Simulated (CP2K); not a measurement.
# CH2GaN (SMILES N#[C][GaH2]) at GFN1-xTB, part 2 of 2

CP2K 2026.2. The steps go on from the part before.

**3. The distorted shape**

Contents of mol.inp:

```
&GLOBAL
 PROJECT_NAME mol
 RUN_TYPE ENERGY_FORCE
 PRINT_LEVEL MEDIUM
&END GLOBAL

&FORCE_EVAL
 METHOD Quickstep
 &DFT
  CHARGE 0
  MULTIPLICITY 1
  &QS
   METHOD XTB
   EPS_DEFAULT 1.0E-10
   &XTB
    GFN_TYPE 1
    CHECK_ATOMIC_CHARGES F
   &END XTB
  &END QS
  &POISSON
   PERIODIC NONE
   POISSON_SOLVER ANALYTIC
  &END POISSON
  &SCF
   SCF_GUESS ATOMIC
   EPS_SCF 1.0E-07
   MAX_SCF 40
   &OT ON
    MINIMIZER DIIS
    PRECONDITIONER FULL_ALL
   &END OT
   &OUTER_SCF
    EPS_SCF 1.0E-07
    MAX_SCF 8
   &END OUTER_SCF
  &END SCF
  &PRINT
   &MOMENTS
    PERIODIC F
    REFERENCE COM
    MAX_MOMENT 1
   &END MOMENTS
   &MO_CUBES
    NLUMO 3
    NHOMO -1
    WRITE_CUBE F
   &END MO_CUBES
   &HIRSHFELD OFF
   &END HIRSHFELD
  &END PRINT
 &END DFT
 &SUBSYS
  &CELL
   ABC [angstrom] 15.4 14.8 14.1
   PERIODIC NONE
  &END CELL
  &COORD
   UNIT bohr
   N      3.2212574    -1.8787827     2.4740994
   C      1.6194084    -1.0860445     1.3331734
   Ga    -0.8746767     0.5265212    -0.3934863
   H     -3.1441414    -1.0009218    -1.4940666
   H     -0.4882807     3.4791426    -1.3955552
  &END COORD
  &TOPOLOGY
   &CENTER_COORDINATES
   &END CENTER_COORDINATES
  &END TOPOLOGY
 &END SUBSYS
 &PRINT
  &FORCES ON
  &END FORCES
 &END PRINT
&END FORCE_EVAL
```

Started as:

```sh
$ OMP_NUM_THREADS=1 cp2k.psmp mol.inp > mol.out
```

Log:

```text
CP2K| version string:                                       CP2K version 2026.2
 CP2K| Input file name                                                   mol.inp

 GLOBAL| Basis set file name                                           BASIS_SET
 GLOBAL| Potential file name                                           POTENTIAL
 GLOBAL| Coordinate file name                                      __STD_INPUT__
 GLOBAL| Method name                                                        CP2K
 GLOBAL| Project name                                                        mol
 GLOBAL| Run type                                                   ENERGY_FORCE
 GLOBAL| FFT library                                                       FFTW3
 GLOBAL| Diagonalization library                                       ScaLAPACK
 GLOBAL| Global print level                                               MEDIUM
 GLOBAL| Total number of message passing processes                             1
 GLOBAL| Number of threads for this process                                    1
 GLOBAL| CPU model name                                                  UNKNOWN

 CELL| Volume [angstrom^3]:                                          3213.672000
 CELL| Vector a [angstrom]:      15.400     0.000     0.000   |a| =    15.400000
 CELL| Vector b [angstrom]:       0.000    14.800     0.000   |b| =    14.800000
 CELL| Vector c [angstrom]:       0.000     0.000    14.100   |c| =    14.100000
 CELL| Angle (b,c), alpha [degree]:                                    90.000000
 CELL| Angle (a,c), beta  [degree]:                                    90.000000
 CELL| Angle (a,b), gamma [degree]:                                    90.000000
 CELL| Numerically orthorhombic:                                             YES
 CELL| Periodicity                                                          NONE

 GENERATE|  Preliminary Number of Bonds generated:                             0
 GENERATE|  Achieved consistency in connectivity generation.

 xTB| Parameter file                                             xTB1_parameters
 xTB| Basis expansion STO-NG                                                   6
 xTB| Basis expansion STO-NG for Hydrogen                                      4
 xTB| Repulsive pair potential accuracy                               0.1000E-09
 xTB| Repulsive enhancement factor                                      0.000000
 xTB| Halogen interaction potential                                            T
 xTB| Halogen interaction potential cutoff radius                         20.000
 xTB| Nonbonded interactions                                                   F
 xTB| vdW potential type:                                              DFTD3(BJ)
 xTB| D3 Dispersion: Parameter                                         dftd3.dat
 xTB| Huckel constants ks kp kd                        1.850     2.250     2.000
 xTB| Huckel constants ksp k2sh                                  2.080     2.850
 xTB| Mataga-Nishimoto exponent                                            2.000
 xTB| Repulsion potential exponent                                         1.500
 xTB| Coordination number scaling kcn(s) kcn(p) kc     0.006    -0.003    -0.005
 xTB| Electronegativity scaling                                           -0.007
 xTB| Halogen potential scaling kxr kx2                          1.300     0.440
 xTB| SCC mixer:                                                       AUTO
 xTB| tblite accuracy:                                                 1.000E+00
 xTB| tblite SCC mixer damping:                                            0.400
 xTB| tblite SCC mixer iterations:                                           250
 xTB| tblite SCC mixer memory:                                               250
 xTB| tblite SCC mixer solver:                                         GVD
 xTB| tblite SCC mixer omega0:                                         1.000E-02
 xTB| tblite SCC mixer min weight:                                     1.000E+00
 xTB| tblite SCC mixer max weight:                                     1.000E+05
 xTB| tblite SCC mixer weight factor:                                  1.000E-02

 vdW POTENTIAL|                                                   Pair Potential
 vdW POTENTIAL|          DFT-D3 (Version 3.1)
 vdW POTENTIAL|          Potential Form: S. Grimme et al, JCP 132: 154104 (2010)
 vdW POTENTIAL|          BJ Damping: S. Grimme et al, JCC 32: 1456 (2011)
 vdW POTENTIAL|          Cutoff Radius [Bohr]:                             15.00
 vdW POTENTIAL|          s6 Scaling Factor:                               1.0000
 vdW POTENTIAL|          a1 Damping Factor:                               0.6300
 vdW POTENTIAL|          s8 Scaling Factor:                               2.4000
 vdW POTENTIAL|          a2 Damping Factor:                               5.0000
 vdW POTENTIAL|          Cutoff for CN calculation:                   0.1000E-05

 ATOMIC KIND INFORMATION

  1. Atomic kind: N                                     Number of atoms:       1

     Orbital Basis Set                                           Nitrogen_STO-6G

       Number of orbital shell sets:                                           2
       Number of orbital shells:                                               2
       Number of primitive Cartesian functions:                               12
       Number of Cartesian basis functions:                                    4
       Number of spherical basis functions:                                    4
       Norm type:                                                              2

     AE Potential information for                                       Nitrogen
       Gaussian exponent of the core charge distribution:               3.555556
       Electronic configuration (s p d ...):                       2   3   0   0

  2. Atomic kind: C                                     Number of atoms:       1

     Orbital Basis Set                                             Carbon_STO-6G

       Number of orbital shell sets:                                           2
       Number of orbital shells:                                               2
       Number of primitive Cartesian functions:                               12
       Number of Cartesian basis functions:                                    4
       Number of spherical basis functions:                                    4
       Norm type:                                                              2

     AE Potential information for                                         Carbon
       Gaussian exponent of the core charge distribution:               3.373250
       Electronic configuration (s p d ...):                       2   2   0   0

  3. Atomic kind: Ga                                    Number of atoms:       1

     Orbital Basis Set                                            Gallium_STO-6G

       Number of orbital shell sets:                                           3
       Number of orbital shells:                                               3
       Number of primitive Cartesian functions:                               18
       Number of Cartesian basis functions:                                   10
       Number of spherical basis functions:                                    9
       Norm type:                                                              2

     AE Potential information for                                        Gallium
       Gaussian exponent of the core charge distribution:               1.259763
       Electronic configuration (s p d ...):                       2   1   0   0

  4. Atomic kind: H                                     Number of atoms:       2

     Orbital Basis Set                                           Hydrogen_STO-4G

       Number of orbital shell sets:                                           2
       Number of orbital shells:                                               2
       Number of primitive Cartesian functions:                               16
       Number of Cartesian basis functions:                                    2
       Number of spherical basis functions:                                    2
       Norm type:                                                              2

     AE Potential information for                                       Hydrogen
       Gaussian exponent of the core charge distribution:              12.500000
       Electronic configuration (s p d ...):                       1   0   0   0

 MOLECULE KIND INFORMATION

 All atoms are their own molecule, skipping detailed information

 TOTAL NUMBERS AND MAXIMUM NUMBERS

  Total number of            - Atomic kinds:                                   4
                             - Atoms:                                          5
                             - Shell sets:                                    11
                             - Shells:                                        11
                             - Primitive Cartesian functions:                 74
                             - Cartesian basis functions:                     22
                             - Spherical basis functions:                     21

  Maximum angular momentum of the orbital basis functions:                     2

 MODULE QUICKSTEP: ATOMIC COORDINATES IN ANGSTROM

   Atom Kind Element         X             Y             Z       Z(eff)     Mass
      1    1 N     7      9.384212      5.982354      8.099932   5.0000  14.0067
      2    2 C     6      8.536550      6.401853      7.496179   4.0000  12.0107
      3    3 Ga   31      7.216737      7.255186      6.582471   3.0000  69.7230
      4    4 H     1      6.015788      6.446898      6.000068   1.0000   1.0079
      5    4 H     1      7.421209      8.817646      6.052198   1.0000   1.0079

 SCF PARAMETERS         Density guess:                                    ATOMIC
                        --------------------------------------------------------
                        max_scf:                                              40
                        max_scf_history:                                       0
                        max_diis:                                              4
                        --------------------------------------------------------
                        eps_scf:                                        1.00E-07
                        eps_scf_history:                                0.00E+00
                        eps_diis:                                       0.00E+00
                        eps_eigval:                                     1.00E-05
                        --------------------------------------------------------
                        level_shift [a.u.]:                             0.000000
                        --------------------------------------------------------
                        Outer loop SCF in use
                        No variables optimised in outer loop
                        eps_scf                                         1.00E-07
                        max_scf                                                8
                        No outer loop optimization
                        step_size                                       5.00E-01

 PW_GRID| Information for grid number                                          1
 PW_GRID| Cutoff [a.u.]                                                      1.0
 PW_GRID| spherical cutoff:                                                   NO
 PW_GRID|   Bounds   1             -7       7                Points:          15
 PW_GRID|   Bounds   2             -7       7                Points:          15
 PW_GRID|   Bounds   3             -6       5                Points:          12
 PW_GRID| Volume element (a.u.^3)   8.032         Volume (a.u.^3)     21686.9339
 PW_GRID| Grid span                                                    FULLSPACE

 POISSON| Solver                                                        ANALYTIC
 POISSON| Periodicity                                                       NONE

 Extrapolation method: initial_guess

 Number of electrons:                                                         14
 Number of occupied orbitals:                                                  7
 Number of molecular orbitals:                                                 7

 Number of orbital functions:                                                 21
 Number of independent orbital functions:                                     21

 SCF WAVEFUNCTION OPTIMIZATION

  ----------------------------------- OT ---------------------------------------
  Minimizer      : DIIS                : direct inversion
                                         in the iterative subspace
                                         using   7 DIIS vectors
                                         safer DIIS on
  Preconditioner : FULL_ALL            : diagonalization, state selective
  Precond_solver : DEFAULT
  stepsize       :    0.15000000                  energy_gap     :    0.08000000
  eps_taylor     :   0.10000E-15                  max_taylor     :             4
  ----------------------------------- OT ---------------------------------------

  Step     Update method      Time    Convergence         Total energy    Change
  ------------------------------------------------------------------------------
     1 OT DIIS     0.15E+00    0.0     0.16540305        -7.5448433445 -7.54E+00
     2 OT DIIS     0.15E+00    0.0     0.22380546        -7.3136413555  2.31E-01
     3 OT DIIS     0.15E+00    0.0     0.06299315        -7.6204266272 -3.07E-01
     4 OT DIIS     0.15E+00    0.0     0.03476403        -7.6359629182 -1.55E-02
     5 OT DIIS     0.15E+00    0.0     0.00277351        -7.6415456701 -5.58E-03
     6 OT DIIS     0.15E+00    0.0     0.00031926        -7.6415840774 -3.84E-05
     7 OT DIIS     0.15E+00    0.0     0.00021697        -7.6415848539 -7.77E-07
     8 OT DIIS     0.15E+00    0.0     0.00001809        -7.6415850660 -2.12E-07
     9 OT DIIS     0.15E+00    0.0     0.00002713        -7.6415850664 -3.57E-10
    10 OT DIIS     0.15E+00    0.0     0.00000270        -7.6415850696 -3.20E-09
    11 OT DIIS     0.15E+00    0.0     0.00000034        -7.6415850697 -4.74E-11
    12 OT DIIS     0.15E+00    0.0     0.00000021        -7.6415850697 -1.68E-12
    13 OT DIIS     0.15E+00    0.0     0.00000004        -7.6415850697 -2.60E-13

  *** SCF run converged in    13 steps ***

  Core Hamiltonian energy:                                     -7.80593387656740
  Repulsive potential energy:                                   0.15078293656811
  Electronic energy:                                            0.01205921941635
  DFTB3 3rd order energy:                                       0.00251815822471
  Dispersion energy:                                           -0.00101150729453
  Correction for halogen bonding:                               0.00000000000000

  Total energy:                                                -7.64158506965275

  outer SCF iter =    1 RMS gradient =   0.44E-07 energy =         -7.6415850697
  outer SCF loop converged in   1 iterations or   13 steps

 MULLIKEN POPULATION ANALYSIS

  # Atom   Element   Kind        Atomic population                    Net charge
       1     N          1                 5.250287                     -0.250287
       2     C          2                 3.886319                      0.113681
       3     Ga         3                 2.623592                      0.376408
       4     H          4                 1.115546                     -0.115546
       5     H          4                 1.124255                     -0.124255
 # Total charge                          14.000000                     -0.000000

 TB_DIPOLE| Dipole type                                             non-periodic
 TB_DIPOLE| Ref. Point [Bohr]      14.51154624      13.18224709      13.04040345
 TB_DIPOLE| Moment [a.u.]          -0.52741667       0.22831022      -0.26975314
 TB_DIPOLE| Moment [Debye]         -1.34055932       0.58030665      -0.68564404
 TB_DIPOLE| Derivative [a.u.]       0.00000000       0.00000000       0.00000000

 -------------------------------------------------------------------------------
 ----                             MULTIGRID INFO                            ----
 -------------------------------------------------------------------------------
 total grid count     :          3422              cutoff [a.u.]            1.00

 PW_GRID| Information for grid number                                          2
 PW_GRID| Cutoff [a.u.]                                                      1.0
 PW_GRID| spherical cutoff:                                                   NO
 PW_GRID|   Bounds   1             -7       7                Points:          15
 PW_GRID|   Bounds   2             -7       7                Points:          15
 PW_GRID|   Bounds   3             -6       5                Points:          12
 PW_GRID| Volume element (a.u.^3)   8.032         Volume (a.u.^3)     21686.9339
 PW_GRID| Grid span                                                    FULLSPACE

 POISSON| Solver                                                        ANALYTIC
 POISSON| Periodicity                                                       NONE

  Eigenvalues of the occupied subspace spin            1
 ---------------------------------------------
      -0.75511319     -0.59210950     -0.52961850     -0.51199023
      -0.51076073     -0.46037676     -0.45801049
 Fermi Energy [eV] :  -12.463099

 ENERGY| Total FORCE_EVAL ( QS ) energy [hartree]             -7.641585069652768

 FORCES| Atomic forces [hartree/bohr]
 FORCES|   Atom     x               y               z               |f|
 FORCES|      1  7.26854614E-02 -3.82884824E-02  5.09219643E-02   9.66552152E-02
 FORCES|      2 -2.16494207E-02  8.44970458E-03 -1.30469296E-02   2.66517784E-02
 FORCES|      3 -5.05314649E-02  4.92960522E-02 -5.23724607E-02   8.78999678E-02
 FORCES|      4  1.73835818E-03  2.23138718E-03  3.85924676E-03   4.78484728E-03
 FORCES|      5 -2.24293406E-03 -2.16886616E-02  1.06381793E-02   2.42610728E-02
 FORCES| Sum     7.06899816E-17  5.55111512E-17 -1.30104261E-16
 FORCES| Total atomic force                                       1.58131844E-16

 MEMORY| Estimated peak process memory [MiB]                                 154

 -------------------------------------------------------------------------------
 ----                             MULTIGRID INFO                            ----
 -------------------------------------------------------------------------------
 total grid count     :          5994              cutoff [a.u.]            1.00

 -------------------------------------------------------------------------------
 -                                                                             -
 -                                T I M I N G                                  -
 -                                                                             -
 -------------------------------------------------------------------------------
 SUBROUTINE                       CALLS  ASD         SELF TIME        TOTAL TIME
                                MAXIMUM       AVERAGE  MAXIMUM  AVERAGE  MAXIMUM
 CP2K                                 1  1.0    0.005    0.005    0.143    0.143
 qs_forces                            1  2.0    0.000    0.000    0.082    0.082
 qs_energies                          1  3.0    0.000    0.000    0.081    0.081
 scf_env_do_scf                       1  4.0    0.000    0.000    0.075    0.075
 scf_env_do_scf_inner_loop           13  5.0    0.001    0.001    0.071    0.071
 qs_scf_new_mos                      13  6.0    0.000    0.000    0.066    0.066
 qs_scf_loop_do_ot                   13  7.0    0.000    0.000    0.066    0.066
 ot_scf_mini                         13  8.0    0.000    0.000    0.063    0.063
 dbcsr_multiply_generic             308 11.1    0.004    0.004    0.061    0.061
 qs_init_subsys                       1  2.0    0.002    0.002    0.055    0.055
 qs_dispersion_pairpot_init           1  3.0    0.047    0.047    0.047    0.047
 ot_mini                             13  9.0    0.000    0.000    0.043    0.043
 qs_ot_get_derivative                13 10.0    0.000    0.000    0.034    0.034
 make_m2s                           616 12.1    0.002    0.002    0.026    0.026
 qs_ot_get_derivative_diag           12 11.0    0.000    0.000    0.025    0.025
 -------------------------------------------------------------------------------

 -------------------------------------------------------------------------------
```

Run time: 0.34 s. Hardware: 1 thread of Arm Neoverse V2, shared host.

**4. What came out**

The summary covers parts 1 to 2.

At GFN1-xTB:

| quantity | value |
| --- | --- |
| first shape: total energy | -7.65744 Eh |
| first shape: dipole moment (from atomic charges alone) | 2.42 D |
| first shape: HOMO energy | -12.30 eV |
| first shape: dispersion energy | -2.62 kJ/mol |
| first shape: largest force on an atom | 1.047 eV/Å |
| distorted shape: total energy | -7.64159 Eh |
| distorted shape: dipole moment (from atomic charges alone) | 1.61 D |
| distorted shape: HOMO energy | -12.46 eV |
| distorted shape: dispersion energy | -2.66 kJ/mol |
| distorted shape: largest force on an atom | 4.970 eV/Å |
| energy change with the atoms displaced | 0.431 eV |

What this shows: With the atoms displaced the energy rises by 0.43 eV (41.6 kJ/mol). The first shape isn't relaxed at this level, so the change isn't measured from a minimum. The largest force (first shape) is 1.05 eV/Å: the shape isn't a stationary point for this species at this level. The dipole (first shape) comes from point charges on the atoms alone, without atomic dipoles, so it is partial. The dipole (distorted shape) comes from point charges on the atoms alone, without atomic dipoles, so it is partial.
